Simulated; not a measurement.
# NaGeN: one candidate of a structure search

Aim: relax a trial structure of NaGeN and see where it ends.

Computed with an electronic-structure code (DFT PBE, scalar-relativistic, plane waves, PAW, unless a step's input says otherwise).

## Step 1: Starting point

Symmetry: P4mm, No. 99, tetragonal system. The conventional cell has a = 4.284 Å, b = 4.284 Å, c = 2.757 Å, α = 90.00°, β = 90.00°, γ = 90.00°. Around Na (site symmetry 4mm) lie 2 Na at 2.76 Å and 4 Ge at 3.04 Å. Ge (site symmetry 4mm) has 2 N at 1.38 Å in its first shell of neighbours. Around N (site symmetry 4mm) lie 2 Ge at 1.38 Å.

Coordinates:

```xyz
3
Lattice="4.2843 0.0000 0.0000 0.0000 4.2843 0.0000 0.0000 0.0000 2.7570" Properties=species:S:1:pos:R:3 pbc="T T T"
Na    0.0000    0.0000    1.3884
Ge    2.1421    2.1421    1.6112
N     2.1421    2.1421    0.2306
```

Recipe of the guess: random cell by space group and Wyckoff sites (P4mm, No. 99). Its size is a rough estimate.

## Step 2: The guess as it stands, on a coarse mesh

File input.yaml:

```yaml
crystal:
  lattice:
    - [4.28425925, 0.0, 0.0]
    - [0.0, 4.28425925, 0.0]
    - [0.0, 0.0, 2.75700489]
  atoms:
    - { symbol: Na, position: [0.0, 0.0, 0.50359919] }
    - { symbol: Ge, position: [0.5, 0.5, 0.58441293] }
    - { symbol: "N", position: [0.5, 0.5, 0.08365814] }
basis:
  ecutwfc: 420
kpoints:
  mp_grid: { grid: [4, 4, 6] }
hamiltonian:
  xc: pbe
scf:
  occupations: { method: gaussian, width: 0.1 }
  lower_state_search: "off"
output:
  forces: true
  stress: true
  eigenvalues: true
```

Started as:

```sh
$ dft run input.yaml --threads 1 --pin off --max-ram 2560MiB --backend cpu --events-out ev --progress --plain --runs-dir out
```

Standard output, cut to the lines that bear on the results:

```text
Warning: RAYON_NUM_THREADS=1 ignored (pool sized by the plan → 1); use --threads N
[...]
Pseudopotentials: kind: paw
Pseudopotential: Na, paw, valence charge 9, recommended cutoff 420 eV (normal), Na.paw
Pseudopotential: Ge, paw, valence charge 14, recommended cutoff 420 eV (normal), Ge.paw
Pseudopotential: N, paw, valence charge 5, recommended cutoff 420 eV (normal), N.paw
Functional definition: PBE
[...]
Crystal: 3 atoms, lattice volume = 50.604 Å³
Basis set: ecut = 420 eV, 993 PW (Γ), exchange–correlation on 60×60×40 points (8 copies of the dense FFT grid, shifted against one another)
Bands: 18, of which v1, the nominal top of the filled ones, is band 14 counted from 1 (13 counted from 0)
Symmetry: 8 space group operations
Space group: P4mm (ITA 99), of the structure as read, at distance tolerance 3.7e-5 Å
k-points: 24 of 96 (time reversal used)
[...]
SCF iter   1: F=—  HF=-6153.892370 eV  |F-HF|=—  |Δ(HF+E_count)|=         —  Δρ=1.25e-2  dr2=1.44e-1  ethr=1.77e-3  ⟨swp⟩=5.8  Hψ=2250  notcnv=0
[...]
SCF iter   9: F=-6153.850837 eV  HF=-6153.850837 eV  |F-HF|=1.69e-9  |Δ(HF+E_count)|=   9.04e-8  Δρ=6.74e-6  dr2=1.62e-8  ethr=3.57e-10  ⟨swp⟩=5.1  Hψ=1528  notcnv=0
[...]
SCF converged after 9 iterations
Free energy (F): -6153.850837 eV
[...]
E sigma→0 (E₀):  -6153.846166 eV
Entropy (-TS):   -0.009343 eV (-3.114 meV/atom)
Fermi energy:    7.936948 eV
[...]
--- Forces (eV/Å), atoms counted from 1 ---
  atom   1  Na     0.00000000     0.00000000    -0.24360887
  atom   2  Ge     0.00000000     0.00000000    -0.60533948
  atom   3  N     -0.00000000     0.00000000     0.84899021
[...]
--- Stress (GPa, compression-positive) ---
        6.857241       0.000000       0.000000
        0.000000       6.857241       0.000000
        0.000000       0.000000     268.461545
  P = ⅓ Tr σ = 94.0587 GPa (940.587 kbar)
--- Band table (eV; the first three rows and the last of 24) ---
  k-point 0: bands = ["-45.4440", "-21.5741", "-19.1206", "-19.1206", "-18.8699", "-18.8639", "-17.3582", "-17.3582", "-17.2703", "-11.3191", "-1.8081", "-0.3406", "-0.3406", "4.9251", "9.8515", "12.3506", "12.3687", "12.3687"]
[...]
```

It took 5.6 s on 1 thread of Intel Xeon at 2.50GHz (Skylake/Cascade Lake), shared host; peak memory 0.33 GiB.

The probe gives pressure 94.1 GPa, largest force 0.85 eV/Å, gap on this mesh none (metal). A guess like this is first relaxed loosely on the coarse mesh.

## Step 3: Coarse relaxation

input.yaml: that of step 2 with these lines changed.

```diff
@@ -22 +22,6 @@
   eigenvalues: true
+relax:
+  adjacent_minimum: "off"
+  f_tol: 0.04
+  max_steps: 70
+  cell: { stress_tol: 0.4 }
```

Started as:

```sh
$ dft run input.yaml --threads 1 --pin off --max-ram 2560MiB --backend cpu --events-out ev --progress --plain --runs-dir out
```

Standard output:

```text
Warning: RAYON_NUM_THREADS=1 ignored (pool sized by the plan → 1); use --threads N
Engine: dft, x86_64-unknown-linux-gnu
[... 5 set-up lines as earlier in the session ...]
  parameter kappa = 0.804
  parameter beta = 0.06672455060314922
  exchange = pbe_x(kappa = kappa, mu = beta*pi^2/3)
  correlation = pbe_c(beta = beta)
Crystal: 3 atoms, lattice volume = 50.604 Å³
Basis set: ecut = 420 eV, 993 PW (Γ), exchange–correlation on 60×60×40 points (8 copies of the dense FFT grid, shifted against one another)
Bands: 18, of which v1, the nominal top of the filled ones, is band 14 counted from 1 (13 counted from 0)
[... 2 set-up lines as earlier in the session ...]
k-points: 24 of 96 (time reversal used)
Non-local potential: Na, projectors of the file, l = 0: 3, l = 1: 2, l = 2: 1
Non-local potential: Ge, projectors of the file, l = 0: 2, l = 1: 2, l = 2: 3, l = 3: 1
Non-local potential: N, projectors of the file, l = 0: 2, l = 1: 2, l = 2: 1
PAW form: soft (Blöchl's): semilocal exchange-correlation on the pseudo side does not see the compensation charge
PAW one-centre angular grid: Na, 110 points (default); XC on 64 Gauss nodes
PAW one-centre angular grid: Ge, 590 points (default); XC on 64 Gauss nodes
PAW one-centre angular grid: N, 110 points (default); XC on 64 Gauss nodes
Initial density: superposition of atomic densities (neutral atoms: chi_scale 0, normalization atom), corrected by the library's trained network
Initial wavefunctions: pseudopotential atomic-orbital guess
Functional: x = pbe(κ = 0.804, μ = 0.2195149727645171), c = pbe(β = 0.06672455060314922)
SCF iter   1: F=—  HF=-6153.892370 eV  |F-HF|=—  |Δ(HF+E_count)|=         —  Δρ=1.25e-2  dr2=1.44e-1  ethr=1.77e-3  ⟨swp⟩=5.8  Hψ=2250  notcnv=0
preconditioner: auto → Kerker (q_TF=auto, 2.472 Å⁻¹)  [metal: Δε(μ)=0.033 eV  Ē_g=9.995 eV  σ=0.100 eV  W_gap=0.18  n_scr=10 (ndim 8)  ℏωp=14.8 eV  f_vac=0.001  D(μ)=3.88/eV (n_scr^D=46)]
SCF iter   2: F=—  HF=-6153.868772 eV  |F-HF|=—  |Δ(HF+E_count)|=   2.36e-2  Δρ=6.98e-3  dr2=5.86e-2  ethr=5.15e-4  ⟨swp⟩=2.9  Hψ=971  notcnv=0
SCF iter   3: F=—  HF=-6153.856470 eV  |F-HF|=—  |Δ(HF+E_count)|=   1.23e-2  Δρ=3.38e-3  dr2=1.40e-2  ethr=2.09e-4  ⟨swp⟩=3.0  Hψ=752  notcnv=0
SCF iter   4: F=—  HF=-6153.851032 eV  |F-HF|=—  |Δ(HF+E_count)|=   5.44e-3  Δρ=1.07e-3  dr2=9.52e-4  ethr=5.00e-5  ⟨swp⟩=2.0  Hψ=812  notcnv=0
SCF iter   5: F=—  HF=-6153.850834 eV  |F-HF|=—  |Δ(HF+E_count)|=   1.98e-4  Δρ=3.41e-4  dr2=7.03e-5  ethr=3.40e-6  ⟨swp⟩=2.5  Hψ=524  notcnv=0
SCF iter   6: F=—  HF=-6153.850838 eV  |F-HF|=—  |Δ(HF+E_count)|=   3.85e-6  Δρ=1.40e-4  dr2=1.21e-5  ethr=2.51e-7  ⟨swp⟩=3.0  Hψ=785  notcnv=0
SCF iter   7: F=—  HF=-6153.850837 eV  |F-HF|=—  |Δ(HF+E_count)|=   7.20e-7  Δρ=4.24e-5  dr2=1.62e-6  ethr=4.32e-8  ⟨swp⟩=2.0  Hψ=700  notcnv=0
SCF iter   8: F=—  HF=-6153.850837 eV  |F-HF|=—  |Δ(HF+E_count)|=   1.05e-7  Δρ=1.37e-5  dr2=1.32e-7  ethr=5.79e-9  ⟨swp⟩=2.0  Hψ=521  notcnv=0
SCF iter   9: F=-6153.850837 eV  HF=-6153.850837 eV  |F-HF|=1.75e-9  |Δ(HF+E_count)|=   9.04e-8  Δρ=6.72e-6  dr2=1.61e-8  ethr=3.57e-10  ⟨swp⟩=5.2  Hψ=1547  notcnv=0
SCF 1 converged in 9 iterations: F = -6153.850837 eV  dr2 = 1.61e-8
relax step   1: F+E_penalty+E_count = -6153.85083718 eV  Δ(F+E_penalty+E_count) = +0.000e0 eV  max|allowed force component| = 8.490e-1 eV/Å  Δτ_max = 0.0000 Å  P = +94.059 GPa  Ω = 50.604 Å³  (9 SCF iters, dr2 threshold 1.00e-7 eV, accepted)
Crystal: 3 atoms, lattice volume = 53.281 Å³
Basis set: ecut = 420 eV, 1025 PW (Γ), exchange–correlation on 60×60×40 points (8 copies of the dense FFT grid, shifted against one another)
Initial density: handed on by an earlier stage of this run
Initial wavefunctions: those handed on with the density
iter 1 solved again at ethr=1.42e-3 eV; its pass at ethr=3.10e-3 eV (dr2=3.97e-1 eV) is discarded
SCF iter   1: F=—  HF=-6157.394496 eV  |F-HF|=—  |Δ(HF+E_count)|=         —  Δρ=2.83e-2  dr2=3.99e-1  ethr=1.42e-3  ⟨swp⟩=1.0  Hψ=2428  notcnv=0
preconditioner: auto → Kerker (q_TF=auto, 2.451 Å⁻¹)  [metal: Δε(μ)=0.013 eV  Ē_g=9.433 eV  σ=0.100 eV  W_gap=0.07  n_scr=10 (ndim 8)  ℏωp=14.4 eV  f_vac=0.003  D(μ)=1.32/eV (n_scr^D=8)]
SCF iter   2: F=—  HF=-6157.294377 eV  |F-HF|=—  |Δ(HF+E_count)|=   1.00e-1  Δρ=5.43e-3  dr2=1.67e-2  ethr=1.42e-3  ⟨swp⟩=2.2  Hψ=641  notcnv=0
SCF iter   3: F=—  HF=-6157.292451 eV  |F-HF|=—  |Δ(HF+E_count)|=   1.93e-3  Δρ=2.92e-3  dr2=6.78e-3  ethr=5.98e-5  ⟨swp⟩=1.6  Hψ=687  notcnv=0
SCF iter   4: F=—  HF=-6157.291691 eV  |F-HF|=—  |Δ(HF+E_count)|=   7.60e-4  Δρ=1.10e-3  dr2=9.18e-4  ethr=2.42e-5  ⟨swp⟩=2.1  Hψ=721  notcnv=0
SCF iter   5: F=—  HF=-6157.291248 eV  |F-HF|=—  |Δ(HF+E_count)|=   4.43e-4  Δρ=5.34e-4  dr2=2.78e-4  ethr=3.28e-6  ⟨swp⟩=2.0  Hψ=674  notcnv=0
SCF iter   6: F=—  HF=-6157.291192 eV  |F-HF|=—  |Δ(HF+E_count)|=   5.63e-5  Δρ=1.28e-4  dr2=1.19e-5  ethr=9.92e-7  ⟨swp⟩=2.5  Hψ=643  notcnv=0
SCF iter   7: F=—  HF=-6157.291192 eV  |F-HF|=—  |Δ(HF+E_count)|=   7.07e-7  Δρ=4.72e-5  dr2=1.29e-6  ethr=4.24e-8  ⟨swp⟩=2.0  Hψ=753  notcnv=0
SCF iter   8: F=—  HF=-6157.291193 eV  |F-HF|=—  |Δ(HF+E_count)|=   2.53e-7  Δρ=1.98e-5  dr2=3.02e-7  ethr=1.07e-9  ⟨swp⟩=5.2  Hψ=1954  notcnv=0
SCF iter   9: F=-6157.291193 eV  HF=-6157.291193 eV  |F-HF|=1.23e-8  |Δ(HF+E_count)|=   1.61e-7  Δρ=6.54e-6  dr2=3.20e-8  ethr=1.07e-9  ⟨swp⟩=5.0  Hψ=1691  notcnv=0
SCF 2 converged in 9 iterations: F = -6157.291193 eV  dr2 = 3.20e-8
relax step   2: F+E_penalty+E_count = -6157.29119275 eV  Δ(F+E_penalty+E_count) = -3.440e0 eV  max|allowed force component| = 2.518e-1 eV/Å  Δτ_max = 0.0031 Å  P = +63.354 GPa  Ω = 53.281 Å³  energy of the carried Pulay correction = -3.303e-3 eV  (9 SCF iters, dr2 threshold 3.00e-7 eV, accepted)
Crystal: 3 atoms, lattice volume = 55.799 Å³
Basis set: ecut = 420 eV, 1067 PW (Γ), exchange–correlation on 60×60×40 points (8 copies of the dense FFT grid, shifted against one another)
iter 1 solved again at ethr=1.01e-3 eV; its pass at ethr=3.10e-3 eV (dr2=2.82e-1 eV) is discarded
SCF iter   1: F=—  HF=-6159.648430 eV  |F-HF|=—  |Δ(HF+E_count)|=         —  Δρ=2.28e-2  dr2=2.83e-1  ethr=1.01e-3  ⟨swp⟩=1.0  Hψ=2439  notcnv=0
preconditioner: auto → LDOS  [metal: Δε(μ)=0.076 eV  Ē_g=8.949 eV  σ=0.100 eV  W_gap=0.41  n_scr=10 (ndim 8)  ℏωp=14.1 eV  f_vac=0.016  D(μ)=0.85/eV (n_scr^D=4)  β→1.0]
SCF iter   2: F=—  HF=-6159.599769 eV  |F-HF|=—  |Δ(HF+E_count)|=   4.87e-2  Δρ=1.41e-2  dr2=1.05e-1  ethr=1.01e-3  ⟨swp⟩=3.0  Hψ=692  notcnv=0
SCF iter   3: F=—  HF=-6159.573588 eV  |F-HF|=—  |Δ(HF+E_count)|=   2.62e-2  Δρ=8.32e-4  dr2=7.12e-4  ethr=3.74e-4  ⟨swp⟩=2.0  Hψ=796  notcnv=0
SCF iter   4: F=—  HF=-6159.573731 eV  |F-HF|=—  |Δ(HF+E_count)|=   1.43e-4  Δρ=2.29e-4  dr2=4.02e-5  ethr=2.54e-6  ⟨swp⟩=2.5  Hψ=640  notcnv=0
SCF iter   5: F=—  HF=-6159.573775 eV  |F-HF|=—  |Δ(HF+E_count)|=   4.38e-5  Δρ=9.13e-5  dr2=2.54e-6  ethr=1.44e-7  ⟨swp⟩=2.0  Hψ=770  notcnv=0
SCF iter   6: F=-6159.573773 eV  HF=-6159.573773 eV  |F-HF|=4.83e-9  |Δ(HF+E_count)|=   2.06e-6  Δρ=1.95e-5  dr2=1.81e-7  ethr=1.07e-9  ⟨swp⟩=6.3  Hψ=2033  notcnv=0
SCF 3 converged in 6 iterations: F = -6159.573773 eV  dr2 = 1.81e-7
relax step   3: F+E_penalty+E_count = -6159.57377315 eV  Δ(F+E_penalty+E_count) = -2.283e0 eV  max|allowed force component| = 2.522e-1 eV/Å  Δτ_max = 0.0059 Å  P = +42.342 GPa  Ω = 55.799 Å³  energy of the carried Pulay correction = -6.259e-3 eV  (6 SCF iters, dr2 threshold 3.00e-7 eV, accepted)
[... from here on, the SCF cycles and remarks between the steps are left out ...]
relax step   4: F+E_penalty+E_count = -6161.15679188 eV  Δ(F+E_penalty+E_count) = -1.583e0 eV  max|allowed force component| = 2.530e-1 eV/Å  Δτ_max = 0.0092 Å  P = +27.662 GPa  Ω = 58.187 Å³  energy of the carried Pulay correction = -8.938e-3 eV  (7 SCF iters, dr2 threshold 3.00e-7 eV, accepted)
relax step   5: F+E_penalty+E_count = -6162.21159914 eV  Δ(F+E_penalty+E_count) = -1.055e0 eV  max|allowed force component| = 2.593e-1 eV/Å  Δτ_max = 0.0150 Å  P = +17.256 GPa  Ω = 60.471 Å³  energy of the carried Pulay correction = -1.139e-2 eV  (7 SCF iters, dr2 threshold 3.00e-7 eV, accepted)
relax step   6: F+E_penalty+E_count = -6162.88368810 eV  Δ(F+E_penalty+E_count) = -6.721e-1 eV  max|allowed force component| = 2.968e-1 eV/Å  Δτ_max = 0.0283 Å  P = +8.863 GPa  Ω = 62.433 Å³  energy of the carried Pulay correction = -1.342e-2 eV  (7 SCF iters, dr2 threshold 3.00e-7 eV, accepted)
relax step   7: F+E_penalty+E_count = -6163.26949048 eV  Δ(F+E_penalty+E_count) = -3.858e-1 eV  max|allowed force component| = 4.465e-1 eV/Å  Δτ_max = 0.0937 Å  P = +1.714 GPa  Ω = 63.047 Å³  energy of the carried Pulay correction = -1.404e-2 eV  (7 SCF iters, dr2 threshold 3.00e-7 eV, accepted)
relax step   8: F+E_penalty+E_count = -6163.57469227 eV  Δ(F+E_penalty+E_count) = -3.052e-1 eV  max|allowed force component| = 6.070e-1 eV/Å  Δτ_max = 0.1963 Å  P = -1.772 GPa  Ω = 61.455 Å³  energy of the carried Pulay correction = -1.242e-2 eV  (7 SCF iters, dr2 threshold 3.00e-7 eV, accepted)
relax step   9: F+E_penalty+E_count = -6163.89285053 eV  Δ(F+E_penalty+E_count) = -3.182e-1 eV  max|allowed force component| = 5.023e-1 eV/Å  Δτ_max = 0.1954 Å  P = -3.307 GPa  Ω = 58.706 Å³  energy of the carried Pulay correction = -9.504e-3 eV  (7 SCF iters, dr2 threshold 3.00e-7 eV, accepted)
relax step  10: F+E_penalty+E_count = -6164.18141932 eV  Δ(F+E_penalty+E_count) = -2.886e-1 eV  max|allowed force component| = 9.643e-2 eV/Å  Δτ_max = 0.1947 Å  P = -2.534 GPa  Ω = 53.432 Å³  energy of the carried Pulay correction = -3.485e-3 eV  (6 SCF iters, dr2 threshold 3.00e-7 eV, accepted)
relax step  11: F+E_penalty+E_count = -6164.25444755 eV  Δ(F+E_penalty+E_count) = -7.303e-2 eV  max|allowed force component| = 1.413e-1 eV/Å  Δτ_max = 0.0574 Å  P = +0.658 GPa  Ω = 47.877 Å³  energy of the carried Pulay correction = +3.551e-3 eV  (7 SCF iters, dr2 threshold 3.00e-7 eV, accepted)
relax step  12: F+E_penalty+E_count = -6164.25826730 eV  Δ(F+E_penalty+E_count) = -3.820e-3 eV  max|allowed force component| = 2.440e-3 eV/Å  Δτ_max = 0.0273 Å  P = -0.063 GPa  Ω = 48.353 Å³  energy of the carried Pulay correction = +2.917e-3 eV  (6 SCF iters, dr2 threshold 3.00e-7 eV, accepted)
relax step  13: F+E_penalty+E_count = -6164.52615753 eV  Δ(F+E_penalty+E_count) = -2.679e-1 eV  max|allowed force component| = 2.333e-3 eV/Å  Δτ_max = 0.0000 Å  P = +4.932 GPa  Ω = 48.353 Å³  stress off target by 1.32e1 GPa  SCF on the basis re-selected at this cell (its energy is not comparable with the rows above)  (7 SCF iters)
relax step  14: F+E_penalty+E_count = -6164.56894353 eV  Δ(F+E_penalty+E_count) = -4.279e-2 eV  max|allowed force component| = 2.337e-1 eV/Å  Δτ_max = 0.0060 Å  P = +2.433 GPa  Ω = 49.129 Å³  energy of the carried Pulay correction = -8.539e-4 eV  (6 SCF iters, dr2 threshold 3.00e-7 eV, accepted)
relax step  15: F+E_penalty+E_count = -6164.58433408 eV  Δ(F+E_penalty+E_count) = -1.539e-2 eV  max|allowed force component| = 9.408e-4 eV/Å  Δτ_max = 0.0059 Å  P = -0.004 GPa  Ω = 50.096 Å³  energy of the carried Pulay correction = -1.931e-3 eV  (6 SCF iters, dr2 threshold 3.00e-7 eV, accepted)
Basis set: ecut = 420 eV, 965 PW (Γ), exchange–correlation on 50×50×54 points (8 copies of the dense FFT grid, shifted against one another)
iter 1 solved again at ethr=9.57e-8 eV; its pass at ethr=3.10e-3 eV (dr2=2.68e-5 eV) is discarded
SCF iter   1: F=—  HF=-6164.580998 eV  |F-HF|=—  |Δ(HF+E_count)|=         —  Δρ=1.04e-3  dr2=1.63e-5  ethr=9.57e-8  ⟨swp⟩=2.2  Hψ=2974  notcnv=0
preconditioner: auto → Resta (q_TF=auto, 2.476 Å⁻¹)  ε∞=2.5  [insulator: Δε(μ)=0.215 eV  Ē_g=21.646 eV  σ=0.100 eV  W_gap=0.54  n_scr=18 (ndim 8)  ℏωp=26.8 eV  f_vac=0.000  D(μ)=0.59/eV (n_scr^D=0)  ε∞_Penn≈2.5]
SCF iter   2: F=—  HF=-6164.585506 eV  |F-HF|=—  |Δ(HF+E_count)|=   4.51e-3  Δρ=5.22e-4  dr2=3.32e-6  ethr=5.83e-8  ⟨swp⟩=2.0  Hψ=521  notcnv=0
SCF iter   3: F=—  HF=-6164.586943 eV  |F-HF|=—  |Δ(HF+E_count)|=   1.44e-3  Δρ=8.58e-5  dr2=1.21e-7  ethr=1.19e-8  ⟨swp⟩=2.0  Hψ=615  notcnv=0
SCF iter   4: F=—  HF=-6164.586983 eV  |F-HF|=—  |Δ(HF+E_count)|=   3.95e-5  Δρ=4.70e-6  dr2=9.64e-9  ethr=4.34e-10  ⟨swp⟩=2.0  Hψ=742  notcnv=0
SCF iter   5: F=—  HF=-6164.586983 eV  |F-HF|=—  |Δ(HF+E_count)|=   4.68e-9  Δρ=2.00e-6  dr2=2.09e-9  ethr=3.44e-11  ⟨swp⟩=2.0  Hψ=735  notcnv=0
SCF iter   6: F=-6164.586983 eV  HF=-6164.586983 eV  |F-HF|=6.00e-11  |Δ(HF+E_count)|=   2.71e-9  Δρ=4.38e-7  dr2=1.34e-10  ethr=6.86e-12  ⟨swp⟩=4.0  Hψ=1291  notcnv=0
SCF 16 converged in 6 iterations: F = -6164.586983 eV  dr2 = 1.34e-10
relax step  16: F+E_penalty+E_count = -6164.58698273 eV  Δ(F+E_penalty+E_count) = -2.649e-3 eV  max|allowed force component| = 9.315e-4 eV/Å  Δτ_max = 0.0000 Å  P = +0.076 GPa  Ω = 50.096 Å³  stress off target by 1.25e-1 GPa  SCF on the basis re-selected at this cell (its energy is not comparable with the rows above)  (6 SCF iters)
basis re-selected at this cell: Δ(F+E_penalty+E_count) = -2.649e-3 eV, ΔP = +0.080 GPa vs the last step (what re-selecting the basis moved, of the pressure what is left beyond the Pulay correction that the steps carried, after the strain that the cell walked since its last selection, with what the two solves' SCF thresholds leave and, on support functions, any second-order correction that the steps lacked; it is no measure of the basis error at this ecutwfc). The dense FFT grid was sized anew with the basis: this SCF ran on 25×25×27 points, the steps before it on 25×25×25, so part of this shift can come from that change (see relax.cell in the input reference). This SCF's stress stands 1.25e-1 GPa from its target on what of the cell is left free (relax.cell.stress_tol is 4.00e-1 GPa) and its largest allowed force component is 9.32e-4 eV/Å (relax.f_tol is 4.00e-2 eV/Å): within both
SCF converged after 6 iterations
Free energy (F): -6164.586983 eV
Harris-Foulkes:  -6164.586983 eV  (|F-HF|=6.00e-11)
Internal energy: -6164.584056 eV  (E = F + TS)
E sigma→0 (E₀):  -6164.585519 eV
Entropy (-TS):   -0.002927 eV (-0.976 meV/atom)
Fermi energy:    6.387356 eV
--- Per-component energies (eV) ---
  E_band       = -367.579922
  E_kinetic    = 358.189171
  E_local      = -3859.397329  (includes V_loc(G=0)·N_el)
  E_nonlocal   = 579.279312
  E_hartree    = 1556.020520
  E_xc         = -173.509733
  E_vxc        = -189.483507  (∫ρ·V_xc dr)
  E_paw        = -2408.236298  (= ΣΔE_a)
  E_vpaw       = -368.208973  (= ΣTr[D̂ρ^β])
  E_aug_tail   = 0.000369  (compensation charges beyond the density's cutoff)
  E_ewald      = -2216.930069
  E_smearing   = -0.002927  (= −TS)
  E_closure    = 0.000000  (closes the sum)
  Σ components = -6164.586983   (vs F -6164.586983, Δ=0.00e0)
--- Forces (eV/Å), atoms counted from 1 ---
  atom   1  Na    -0.00000000    -0.00000000    -0.00020313
  atom   2  Ge     0.00000000     0.00000000     0.00093153
  atom   3  N     -0.00000000    -0.00000000    -0.00072844
  max |Σ_I F_I| component: 4.11e-8 eV/Å
--- Stress (GPa, compression-positive) ---
        0.125076      -0.000000      -0.000000
       -0.000000       0.125076      -0.000000
       -0.000000      -0.000000      -0.021454
  P = ⅓ Tr σ = 0.0762 GPa (0.762 kbar)
--- Band table (eV; the first three rows and the last of 24) ---
  k-point 0: bands = ["-44.8813", "-18.2771", "-18.2360", "-18.2260", "-18.1375", "-18.1375", "-16.8603", "-16.7708", "-16.7708", "-8.5087", "0.7706", "1.3028", "4.1046", "4.1046", "10.5011", "11.2679", "11.2679", "12.0298"]
  k-point 1: bands = ["-44.8812", "-18.2647", "-18.2359", "-18.2259", "-18.1396", "-18.1396", "-16.8655", "-16.7699", "-16.7699", "-8.3805", "-1.2791", "3.6386", "4.2915", "4.2915", "10.6310", "10.6310", "10.9120", "12.3012"]
  k-point 2: bands = ["-44.8809", "-18.2397", "-18.2358", "-18.2258", "-18.1437", "-18.1437", "-16.8758", "-16.7683", "-16.7683", "-8.0696", "-2.9671", "4.7490", "4.7490", "6.0706", "9.4478", "9.4478", "11.2685", "13.0215"]
  k-point 23: bands = ["-44.8786", "-18.2358", "-18.2205", "-18.2146", "-18.1512", "-18.1512", "-16.8685", "-16.7939", "-16.7939", "-7.5473", "-2.4274", "3.9357", "3.9357", "5.3338", "5.3338", "9.9756", "10.2512", "13.8827"]
--- Relaxed structure (14 steps of the walk, 14 accepted, 2 SCFs on fresh bases) ---
  F+E_penalty+E_count = -6164.58698273 eV   max|allowed force component| = 9.315e-4 eV/Å   (the final SCF, on the basis selected at the relaxed cell)
  cell:  # Å, volume = 50.0956 Å³
    - [3.6194600151580696, -3.1648934659156625e-33, 3.375421621577894e-32]
    - [-1.3802839344742316e-33, 3.6194600151580696, 0.0]
    - [2.1721500435581676e-32, 0.0, 3.8239517096793922]
  atoms:
    - { symbol: Na, position: [-7.436161528206018e-34, 1.3177747429038154e-82, 0.22390380838238627] }
    - { symbol: Ge, position: [0.49999999999999994, 0.49999999999999994, 0.7238733173318808] }
    - { symbol: N, position: [0.49999999999999994, 0.49999999999999994, 0.22389313428573315] }
```

Run time: 92 s. Hardware: 1 thread of Intel Xeon at 2.50GHz (Skylake/Cascade Lake), shared host; peak memory 0.36 GiB.

The steps of the relaxation:

```csv
step,E - E(step 1) (eV/cell),largest force component (eV/Å),pressure (GPa),volume (Å³)
1,0.0000,0.8490,94.06,50.60
2,-3.4404,0.2518,63.35,53.28
3,-5.7229,0.2522,42.34,55.80
4,-7.3060,0.2530,27.66,58.19
5,-8.3608,0.2593,17.26,60.47
6,-9.0329,0.2968,8.86,62.43
7,-9.4187,0.4465,1.71,63.05
8,-9.7239,0.6070,-1.77,61.45
9,-10.0420,0.5023,-3.31,58.71
10,-10.3306,0.0964,-2.53,53.43
11,-10.4036,0.1413,0.66,47.88
12,-10.4074,0.0024,-0.06,48.35
13,-10.6753,0.0023,4.93,48.35
14,-10.7181,0.2337,2.43,49.13
15,-10.7335,0.0009,0.00,50.10
16,-10.7361,0.0009,0.08,50.10
```

Step 1 is the start. Steps 13, 16 each repeat the geometry before them on a plane-wave basis chosen anew, so the energy can jump there without any move.

|  | before | after | change |
| --- | --- | --- | --- |
| a (Å) | 4.284 | 3.619 | -15.5 % |
| b (Å) | 4.284 | 3.619 | -15.5 % |
| c (Å) | 2.757 | 3.824 | +38.7 % |
| volume (Å³/atom) | 16.87 | 16.70 | -1.0 % |
| shortest distance (Å) | 1.376 | 1.912 | +38.9 % |
| space group (0.01 Å) | P4mm | P4/mmm | changed |

(Continued in part 2 of 2.)
